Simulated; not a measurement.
# 216-atom supercell of zincblende SiC

What do PBEsol, HSE06 and r²SCAN give for the perfect crystal in this cell, and at what cost?

All numbers are computed with an electronic-structure code (PAW, plane waves).

### Step 1. The starting cell

216 atoms (108 Si, 108 C); a = 13.071 Å, b = 13.071 Å, c = 13.071 Å, α = 90.00°, β = 90.00°, γ = 90.00°.

The runs, in order: (2) PBEsol single point at the single k point (¼, ¼, ¼), on 1 × NVIDIA GB300 Max-Q with 8 threads of Arm Neoverse-V2; (3) HSE06 single point at the single k point (¼, ¼, ¼), on 1 × NVIDIA GB300 Max-Q with 8 threads of Arm Neoverse-V2; (4) r²SCAN single point at the single k point (¼, ¼, ¼), on 1 × NVIDIA GB300 Max-Q with 8 threads of Arm Neoverse-V2.

### Step 2. PBEsol on the given atoms

Input file in.yaml:

```yaml
crystal:
  lattice:
    - [13.070560, 0.000000, 0.000000]
    - [0.000000, 13.070560, 0.000000]
    - [0.000000, 0.000000, 13.070560]
  atoms:
    - { symbol: Si, position: [0.000000, 0.000000, 0.000000] }
    - { symbol: Si, position: [0.000000, 0.000000, 0.333333] }
    - { symbol: Si, position: [0.000000, 0.000000, 0.666667] }
    - { symbol: Si, position: [0.000000, 0.333333, 0.000000] }
    - { symbol: Si, position: [0.000000, 0.333333, 0.333333] }
    - { symbol: Si, position: [0.000000, 0.333333, 0.666667] }
    - { symbol: Si, position: [0.000000, 0.666667, 0.000000] }
    - { symbol: Si, position: [0.000000, 0.666667, 0.333333] }
    - { symbol: Si, position: [0.000000, 0.666667, 0.666667] }
    - { symbol: Si, position: [0.333333, 0.000000, 0.000000] }
    - { symbol: Si, position: [0.333333, 0.000000, 0.333333] }
    - { symbol: Si, position: [0.333333, 0.000000, 0.666667] }
    - { symbol: Si, position: [0.333333, 0.333333, 0.000000] }
    - { symbol: Si, position: [0.333333, 0.333333, 0.333333] }
    - { symbol: Si, position: [0.333333, 0.333333, 0.666667] }
    - { symbol: Si, position: [0.333333, 0.666667, 0.000000] }
    - { symbol: Si, position: [0.333333, 0.666667, 0.333333] }
    - { symbol: Si, position: [0.333333, 0.666667, 0.666667] }
    - { symbol: Si, position: [0.666667, 0.000000, 0.000000] }
    - { symbol: Si, position: [0.666667, 0.000000, 0.333333] }
    - { symbol: Si, position: [0.666667, 0.000000, 0.666667] }
    - { symbol: Si, position: [0.666667, 0.333333, 0.000000] }
    - { symbol: Si, position: [0.666667, 0.333333, 0.333333] }
    - { symbol: Si, position: [0.666667, 0.333333, 0.666667] }
    - { symbol: Si, position: [0.666667, 0.666667, 0.000000] }
    - { symbol: Si, position: [0.666667, 0.666667, 0.333333] }
    - { symbol: Si, position: [0.666667, 0.666667, 0.666667] }
    - { symbol: Si, position: [0.166667, 0.166667, 0.000000] }
    - { symbol: Si, position: [0.166667, 0.166667, 0.333333] }
    - { symbol: Si, position: [0.166667, 0.166667, 0.666667] }
    - { symbol: Si, position: [0.166667, 0.500000, 0.000000] }
    - { symbol: Si, position: [0.166667, 0.500000, 0.333333] }
    - { symbol: Si, position: [0.166667, 0.500000, 0.666667] }
    - { symbol: Si, position: [0.166667, 0.833333, 0.000000] }
    - { symbol: Si, position: [0.166667, 0.833333, 0.333333] }
    - { symbol: Si, position: [0.166667, 0.833333, 0.666667] }
    - { symbol: Si, position: [0.500000, 0.166667, 0.000000] }
    - { symbol: Si, position: [0.500000, 0.166667, 0.333333] }
    - { symbol: Si, position: [0.500000, 0.166667, 0.666667] }
    - { symbol: Si, position: [0.500000, 0.500000, 0.000000] }
    - { symbol: Si, position: [0.500000, 0.500000, 0.333333] }
    - { symbol: Si, position: [0.500000, 0.500000, 0.666667] }
    - { symbol: Si, position: [0.500000, 0.833333, 0.000000] }
    - { symbol: Si, position: [0.500000, 0.833333, 0.333333] }
    - { symbol: Si, position: [0.500000, 0.833333, 0.666667] }
    - { symbol: Si, position: [0.833333, 0.166667, 0.000000] }
    - { symbol: Si, position: [0.833333, 0.166667, 0.333333] }
    - { symbol: Si, position: [0.833333, 0.166667, 0.666667] }
    - { symbol: Si, position: [0.833333, 0.500000, 0.000000] }
    - { symbol: Si, position: [0.833333, 0.500000, 0.333333] }
    - { symbol: Si, position: [0.833333, 0.500000, 0.666667] }
    - { symbol: Si, position: [0.833333, 0.833333, 0.000000] }
    - { symbol: Si, position: [0.833333, 0.833333, 0.333333] }
    - { symbol: Si, position: [0.833333, 0.833333, 0.666667] }
    - { symbol: Si, position: [0.166667, 0.000000, 0.166667] }
    - { symbol: Si, position: [0.166667, 0.000000, 0.500000] }
    - { symbol: Si, position: [0.166667, 0.000000, 0.833333] }
    - { symbol: Si, position: [0.166667, 0.333333, 0.166667] }
    - { symbol: Si, position: [0.166667, 0.333333, 0.500000] }
    - { symbol: Si, position: [0.166667, 0.333333, 0.833333] }
    - { symbol: Si, position: [0.166667, 0.666667, 0.166667] }
    - { symbol: Si, position: [0.166667, 0.666667, 0.500000] }
    - { symbol: Si, position: [0.166667, 0.666667, 0.833333] }
    - { symbol: Si, position: [0.500000, 0.000000, 0.166667] }
    - { symbol: Si, position: [0.500000, 0.000000, 0.500000] }
    - { symbol: Si, position: [0.500000, 0.000000, 0.833333] }
    - { symbol: Si, position: [0.500000, 0.333333, 0.166667] }
    - { symbol: Si, position: [0.500000, 0.333333, 0.500000] }
    - { symbol: Si, position: [0.500000, 0.333333, 0.833333] }
    - { symbol: Si, position: [0.500000, 0.666667, 0.166667] }
    - { symbol: Si, position: [0.500000, 0.666667, 0.500000] }
    - { symbol: Si, position: [0.500000, 0.666667, 0.833333] }
    - { symbol: Si, position: [0.833333, 0.000000, 0.166667] }
    - { symbol: Si, position: [0.833333, 0.000000, 0.500000] }
    - { symbol: Si, position: [0.833333, 0.000000, 0.833333] }
    - { symbol: Si, position: [0.833333, 0.333333, 0.166667] }
    - { symbol: Si, position: [0.833333, 0.333333, 0.500000] }
    - { symbol: Si, position: [0.833333, 0.333333, 0.833333] }
    - { symbol: Si, position: [0.833333, 0.666667, 0.166667] }
    - { symbol: Si, position: [0.833333, 0.666667, 0.500000] }
    - { symbol: Si, position: [0.833333, 0.666667, 0.833333] }
    - { symbol: Si, position: [0.000000, 0.166667, 0.166667] }
    - { symbol: Si, position: [0.000000, 0.166667, 0.500000] }
    - { symbol: Si, position: [0.000000, 0.166667, 0.833333] }
    - { symbol: Si, position: [0.000000, 0.500000, 0.166667] }
    - { symbol: Si, position: [0.000000, 0.500000, 0.500000] }
    - { symbol: Si, position: [0.000000, 0.500000, 0.833333] }
    - { symbol: Si, position: [0.000000, 0.833333, 0.166667] }
    - { symbol: Si, position: [0.000000, 0.833333, 0.500000] }
    - { symbol: Si, position: [0.000000, 0.833333, 0.833333] }
    - { symbol: Si, position: [0.333333, 0.166667, 0.166667] }
    - { symbol: Si, position: [0.333333, 0.166667, 0.500000] }
    - { symbol: Si, position: [0.333333, 0.166667, 0.833333] }
    - { symbol: Si, position: [0.333333, 0.500000, 0.166667] }
    - { symbol: Si, position: [0.333333, 0.500000, 0.500000] }
    - { symbol: Si, position: [0.333333, 0.500000, 0.833333] }
    - { symbol: Si, position: [0.333333, 0.833333, 0.166667] }
    - { symbol: Si, position: [0.333333, 0.833333, 0.500000] }
    - { symbol: Si, position: [0.333333, 0.833333, 0.833333] }
    - { symbol: Si, position: [0.666667, 0.166667, 0.166667] }
    - { symbol: Si, position: [0.666667, 0.166667, 0.500000] }
    - { symbol: Si, position: [0.666667, 0.166667, 0.833333] }
    - { symbol: Si, position: [0.666667, 0.500000, 0.166667] }
    - { symbol: Si, position: [0.666667, 0.500000, 0.500000] }
    - { symbol: Si, position: [0.666667, 0.500000, 0.833333] }
    - { symbol: Si, position: [0.666667, 0.833333, 0.166667] }
    - { symbol: Si, position: [0.666667, 0.833333, 0.500000] }
    - { symbol: Si, position: [0.666667, 0.833333, 0.833333] }
    - { symbol: C, position: [0.083333, 0.083333, 0.083333] }
    - { symbol: C, position: [0.083333, 0.083333, 0.416667] }
    - { symbol: C, position: [0.083333, 0.083333, 0.750000] }
    - { symbol: C, position: [0.083333, 0.416667, 0.083333] }
    - { symbol: C, position: [0.083333, 0.416667, 0.416667] }
    - { symbol: C, position: [0.083333, 0.416667, 0.750000] }
    - { symbol: C, position: [0.083333, 0.750000, 0.083333] }
    - { symbol: C, position: [0.083333, 0.750000, 0.416667] }
    - { symbol: C, position: [0.083333, 0.750000, 0.750000] }
    - { symbol: C, position: [0.416667, 0.083333, 0.083333] }
    - { symbol: C, position: [0.416667, 0.083333, 0.416667] }
    - { symbol: C, position: [0.416667, 0.083333, 0.750000] }
    - { symbol: C, position: [0.416667, 0.416667, 0.083333] }
    - { symbol: C, position: [0.416667, 0.416667, 0.416667] }
    - { symbol: C, position: [0.416667, 0.416667, 0.750000] }
    - { symbol: C, position: [0.416667, 0.750000, 0.083333] }
    - { symbol: C, position: [0.416667, 0.750000, 0.416667] }
    - { symbol: C, position: [0.416667, 0.750000, 0.750000] }
    - { symbol: C, position: [0.750000, 0.083333, 0.083333] }
    - { symbol: C, position: [0.750000, 0.083333, 0.416667] }
    - { symbol: C, position: [0.750000, 0.083333, 0.750000] }
    - { symbol: C, position: [0.750000, 0.416667, 0.083333] }
    - { symbol: C, position: [0.750000, 0.416667, 0.416667] }
    - { symbol: C, position: [0.750000, 0.416667, 0.750000] }
    - { symbol: C, position: [0.750000, 0.750000, 0.083333] }
    - { symbol: C, position: [0.750000, 0.750000, 0.416667] }
    - { symbol: C, position: [0.750000, 0.750000, 0.750000] }
    - { symbol: C, position: [0.250000, 0.250000, 0.083333] }
    - { symbol: C, position: [0.250000, 0.250000, 0.416667] }
    - { symbol: C, position: [0.250000, 0.250000, 0.750000] }
    - { symbol: C, position: [0.250000, 0.583333, 0.083333] }
    - { symbol: C, position: [0.250000, 0.583333, 0.416667] }
    - { symbol: C, position: [0.250000, 0.583333, 0.750000] }
    - { symbol: C, position: [0.250000, 0.916667, 0.083333] }
    - { symbol: C, position: [0.250000, 0.916667, 0.416667] }
    - { symbol: C, position: [0.250000, 0.916667, 0.750000] }
    - { symbol: C, position: [0.583333, 0.250000, 0.083333] }
    - { symbol: C, position: [0.583333, 0.250000, 0.416667] }
    - { symbol: C, position: [0.583333, 0.250000, 0.750000] }
    - { symbol: C, position: [0.583333, 0.583333, 0.083333] }
    - { symbol: C, position: [0.583333, 0.583333, 0.416667] }
    - { symbol: C, position: [0.583333, 0.583333, 0.750000] }
    - { symbol: C, position: [0.583333, 0.916667, 0.083333] }
    - { symbol: C, position: [0.583333, 0.916667, 0.416667] }
    - { symbol: C, position: [0.583333, 0.916667, 0.750000] }
    - { symbol: C, position: [0.916667, 0.250000, 0.083333] }
    - { symbol: C, position: [0.916667, 0.250000, 0.416667] }
    - { symbol: C, position: [0.916667, 0.250000, 0.750000] }
    - { symbol: C, position: [0.916667, 0.583333, 0.083333] }
    - { symbol: C, position: [0.916667, 0.583333, 0.416667] }
    - { symbol: C, position: [0.916667, 0.583333, 0.750000] }
    - { symbol: C, position: [0.916667, 0.916667, 0.083333] }
    - { symbol: C, position: [0.916667, 0.916667, 0.416667] }
    - { symbol: C, position: [0.916667, 0.916667, 0.750000] }
    - { symbol: C, position: [0.250000, 0.083333, 0.250000] }
    - { symbol: C, position: [0.250000, 0.083333, 0.583333] }
    - { symbol: C, position: [0.250000, 0.083333, 0.916667] }
    - { symbol: C, position: [0.250000, 0.416667, 0.250000] }
    - { symbol: C, position: [0.250000, 0.416667, 0.583333] }
    - { symbol: C, position: [0.250000, 0.416667, 0.916667] }
    - { symbol: C, position: [0.250000, 0.750000, 0.250000] }
    - { symbol: C, position: [0.250000, 0.750000, 0.583333] }
    - { symbol: C, position: [0.250000, 0.750000, 0.916667] }
    - { symbol: C, position: [0.583333, 0.083333, 0.250000] }
    - { symbol: C, position: [0.583333, 0.083333, 0.583333] }
    - { symbol: C, position: [0.583333, 0.083333, 0.916667] }
    - { symbol: C, position: [0.583333, 0.416667, 0.250000] }
    - { symbol: C, position: [0.583333, 0.416667, 0.583333] }
    - { symbol: C, position: [0.583333, 0.416667, 0.916667] }
    - { symbol: C, position: [0.583333, 0.750000, 0.250000] }
    - { symbol: C, position: [0.583333, 0.750000, 0.583333] }
    - { symbol: C, position: [0.583333, 0.750000, 0.916667] }
    - { symbol: C, position: [0.916667, 0.083333, 0.250000] }
    - { symbol: C, position: [0.916667, 0.083333, 0.583333] }
    - { symbol: C, position: [0.916667, 0.083333, 0.916667] }
    - { symbol: C, position: [0.916667, 0.416667, 0.250000] }
    - { symbol: C, position: [0.916667, 0.416667, 0.583333] }
    - { symbol: C, position: [0.916667, 0.416667, 0.916667] }
    - { symbol: C, position: [0.916667, 0.750000, 0.250000] }
    - { symbol: C, position: [0.916667, 0.750000, 0.583333] }
    - { symbol: C, position: [0.916667, 0.750000, 0.916667] }
    - { symbol: C, position: [0.083333, 0.250000, 0.250000] }
    - { symbol: C, position: [0.083333, 0.250000, 0.583333] }
    - { symbol: C, position: [0.083333, 0.250000, 0.916667] }
    - { symbol: C, position: [0.083333, 0.583333, 0.250000] }
    - { symbol: C, position: [0.083333, 0.583333, 0.583333] }
    - { symbol: C, position: [0.083333, 0.583333, 0.916667] }
    - { symbol: C, position: [0.083333, 0.916667, 0.250000] }
    - { symbol: C, position: [0.083333, 0.916667, 0.583333] }
    - { symbol: C, position: [0.083333, 0.916667, 0.916667] }
    - { symbol: C, position: [0.416667, 0.250000, 0.250000] }
    - { symbol: C, position: [0.416667, 0.250000, 0.583333] }
    - { symbol: C, position: [0.416667, 0.250000, 0.916667] }
    - { symbol: C, position: [0.416667, 0.583333, 0.250000] }
    - { symbol: C, position: [0.416667, 0.583333, 0.583333] }
    - { symbol: C, position: [0.416667, 0.583333, 0.916667] }
    - { symbol: C, position: [0.416667, 0.916667, 0.250000] }
    - { symbol: C, position: [0.416667, 0.916667, 0.583333] }
    - { symbol: C, position: [0.416667, 0.916667, 0.916667] }
    - { symbol: C, position: [0.750000, 0.250000, 0.250000] }
    - { symbol: C, position: [0.750000, 0.250000, 0.583333] }
    - { symbol: C, position: [0.750000, 0.250000, 0.916667] }
    - { symbol: C, position: [0.750000, 0.583333, 0.250000] }
    - { symbol: C, position: [0.750000, 0.583333, 0.583333] }
    - { symbol: C, position: [0.750000, 0.583333, 0.916667] }
    - { symbol: C, position: [0.750000, 0.916667, 0.250000] }
    - { symbol: C, position: [0.750000, 0.916667, 0.583333] }
    - { symbol: C, position: [0.750000, 0.916667, 0.916667] }
  symmetry: { detect: false }
kpoints:
  mp_grid: { grid: [1, 1, 1], shift: [0.25, 0.25, 0.25] }
hamiltonian:
  xc: pbesol
scf:
  occupations: { method: fermi_dirac, width: 0.01 }
output:
  forces: true
  eigenvalues: true
  stress: true
  populations: true
  eigenstates: { kpoints: [[0.25, 0.25, 0.25]], e_range: [-6.0, 6.0], localisation: true }
```

Run with:

```
$ dft run in.yaml --threads 8 --pin off --max-ram 118750MiB --runs-dir r --events-out ev --progress --plain --backend cuda --devices 0,
```

Only the run's report was kept, not its log:

| item | value |
| --- | --- |
| plane waves | 43723 |
| k points | 1 |
| bands | 648 |
| electrons | 864 |
| SCF iterations | 7 |
| free energy (eV) | -93820.2646 |
| E at zero smearing (eV) | -93820.2646 |
| Fermi energy (eV) | 10.240 |
| largest force (eV/Å) | 0.008 on atom 27 |
| pressure (GPa) | -0.01 |

Run time: 76 s. Hardware: 1 × NVIDIA GB300 Max-Q with 8 threads of Arm Neoverse-V2, shared host; peak host memory 5 GiB.

Spacing of the frontier levels at the single k point (¼, ¼, ¼): 1.82 eV (9.332 to 11.151 eV).

Frontier states and how far they spread:

| level (eV) | spin | filling | atoms sharing it | main element | its share | largest atom |
| --- | --- | --- | --- | --- | --- | --- |
| -0.12 | both | 2.00 | 142.5 | C | 0.78 | – |
| -0.12 | both | 2.00 | 143.0 | C | 0.78 | – |
| -0.12 | both | 2.00 | 145.9 | C | 0.78 | – |
| 0.00 | both | 2.00 | 163.3 | C | 0.78 | – |
| 0.00 | both | 2.00 | 163.3 | C | 0.78 | – |
| 1.82 | both | 0.00 | 204.8 | Si | 0.62 | – |
| 1.82 | both | 0.00 | 204.8 | Si | 0.62 | – |
| 1.82 | both | 0.00 | 204.9 | Si | 0.62 | – |

(Continued in part 2 of 3.)
